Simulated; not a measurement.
# C2H5FGe: rigid scan of one bond length, by script

Aim: a rigid scan of one bond length, for C2H5FGe, run from a script.

Computed with an electronic-structure code, driven from Python. Level of theory: MP2/def2-SVP.

## Step 1: Starting point

Bond lengths: F1–C2 1.419 Å, C2–C3 1.436 Å, C2–Ge4 1.925 Å, C3–Ge4 1.881 Å, C2–H5 1.108 Å, C3–H6 1.128 Å, C3–H7 1.123 Å, Ge4–H8 1.572 Å, Ge4–H9 1.536 Å. Angles (14 of 18 angles, heavy atoms first): F1–C2–C3 111.8°, F1–C2–Ge4 111.6°, C3–C2–Ge4 66.2°, C2–C3–Ge4 69.5°, C2–Ge4–C3 44.3°, F1–C2–H5 119.9°, C3–C2–H5 117.1°, Ge4–C2–H5 118.5°, C2–C3–H6 115.3°, C2–C3–H7 116.8°, Ge4–C3–H6 114.2°, Ge4–C3–H7 117.2°, C2–Ge4–H8 117.3°, C2–Ge4–H9 121.7°.

No structure file is read: the coordinates are typed or built in the script.

## Step 2: The script

c2h5fge.py reads:

```python
# -*- coding: utf-8 -*-
import dft
import matplotlib.pyplot as plt
import numpy as np

BASIS_SET = "def2-SVP"
METHOD = "MP2"

system = (
    dft.Crystal.molecule()
    .atom("F", (0.6223, -0.4389, -1.9043))
    .atom("C", (0.0422, 0.399, -0.9168))
    .atom("C", (0.7351, 0.3035, 0.3369))
    .atom("Ge", (-0.9007, -0.6217, 0.415))
    .atom("H", (-0.354, 1.3947, -1.1995))
    .atom("H", (1.6442, -0.364, 0.3365))
    .atom("H", (0.821, 1.2469, 0.9402))
    .atom("H", (-1.8434, 0.1671, 1.3953))
    .atom("H", (-0.6782, -2.1329, 0.5797))
)

symbols = [site.symbol for site in system.cartesian_sites]
start = np.array([site.position_ang for site in system.cartesian_sites])
axis = (start[5] - start[2]) / np.linalg.norm(start[5] - start[2])
moving = [5]
lengths, energies = [0.992, 1.038, 1.083, 1.128, 1.173, 1.218, 1.263, 1.331], []
for length in lengths:
    xyz = start.copy()
    xyz[moving] += (length - np.linalg.norm(start[5] - start[2])) * axis
    point = dft.Crystal.molecule()
    for symbol, xyz in zip(symbols, xyz):
        point = point.atom(symbol, xyz.tolist())
    base = (
        point.calculation()
        .basis(gaussian=BASIS_SET)
        .correlation(METHOD)
    )
    r = base.run().report
    energies.append(r["free_energy_ev"])
    print(f"r = {length:6.3f} A  E = {energies[-1]:.5f} eV  <S^2> = {abs(r['mean_field']['state']['spin_squared']):.3f}")

fit = np.polynomial.Polynomial.fit(lengths, np.array(energies) - min(energies), 4).convert()
roots = [r.real for r in fit.deriv().roots() if abs(r.imag) < 1e-9 and fit.deriv(2)(r.real) > 0]
r_e = min(roots, key=lambda r: abs(r - lengths[int(np.argmin(energies))]))
print(f"minimum of the fit at {r_e:.4f} A, force constant {fit.deriv(2)(r_e):.2f} eV/A^2")
plt.figure(figsize=(4.5, 3))
plt.plot(lengths, np.array(energies) - min(energies), "o-")
plt.xlabel("bond length (A)")
plt.ylabel("E - E(min) (eV)")
plt.tight_layout()
plt.savefig("scan.png", dpi=100)
```

## Step 3: Running it

On the command line:

```console
$ python c2h5fge.py
```

The program printed:

```text
r =  0.992 A  E = -61324.61900 eV  <S^2> = 0.000
r =  1.038 A  E = -61324.78307 eV  <S^2> = 0.000
r =  1.083 A  E = -61324.84250 eV  <S^2> = 0.000
r =  1.128 A  E = -61324.82434 eV  <S^2> = 0.000
r =  1.173 A  E = -61324.74625 eV  <S^2> = 0.000
r =  1.218 A  E = -61324.62230 eV  <S^2> = 0.000
r =  1.263 A  E = -61324.46372 eV  <S^2> = 0.000
r =  1.331 A  E = -61324.17765 eV  <S^2> = 0.000
minimum of the fit at 1.0935 A, force constant 36.22 eV/A^2
```

It took 14 s on 1 thread of Arm Neoverse V2, shared host; peak memory 0.29 GiB.

Lines on the test bed's own set-up are left out of the output.

A comment line of the script is reworded here; the code is as run.

## Step 4: What each run gave

From the records of these 8 runs:

| run | distance (Å) | energy from run 3 (eV) | iterations in all | CPU time (s) |
| --- | --- | --- | --- | --- |
| 1 | 0.99 | 0.2235 | 11 | 1.6 |
| 2 | 1.04 | 0.0594 | 11 | 1.6 |
| 3 | 1.08 | 0.0000 | 12 | 1.6 |
| 4 | 1.13 | 0.0182 | 12 | 1.6 |
| 5 | 1.17 | 0.0963 | 12 | 1.6 |
| 6 | 1.22 | 0.2202 | 12 | 1.6 |
| 7 | 1.26 | 0.3788 | 12 | 1.6 |
| 8 | 1.33 | 0.6648 | 12 | 1.6 |

## Step 5: Results

| quantity | value |
| --- | --- |
| bond length at the fit's minimum | 1.0935 Å |
| runs compared | 8 |
| range of energy | 0.665 eV |
| lowest point, distance (Å) | 1.08 |

In words: The curve has its lowest point inside the range, at 1.08. The ends stand 0.223 and 0.665 eV above it. Caveats:
- The rest of the molecule is held rigid at a force-field or estimated start geometry, and the basis set is modest; single-reference methods fail as a bond breaks.
- The orbitals are restricted, so S² is zero by construction.
